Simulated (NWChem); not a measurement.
|  | SMILES | formula | geometry optimised at |
|---|---|---|---|
| A | F[Si](F)(S)S | SiH2S2F2 | PBE0/def2-SVP |
| B | [HfH]([SH])([SH])[SH] | HfH4S3 | PBE0/def2-SVP |
| C | [GaH]([SiH3])[SiH3] | GaSi2H7 | B3LYP/6-31G* (spherical d) |
| D | I/C=C\I | C2H2I2 | PBE0/def2-SVP |

Rank by dipole moment, lowest first, as NWChem gives it at MN15/def2-SVP; def2 core potentials past Kr. Flexible species stand in one conformer each, which need not be the lowest.

C (0.09 D), D (1.00 D), B (1.56 D), A (2.29 D)
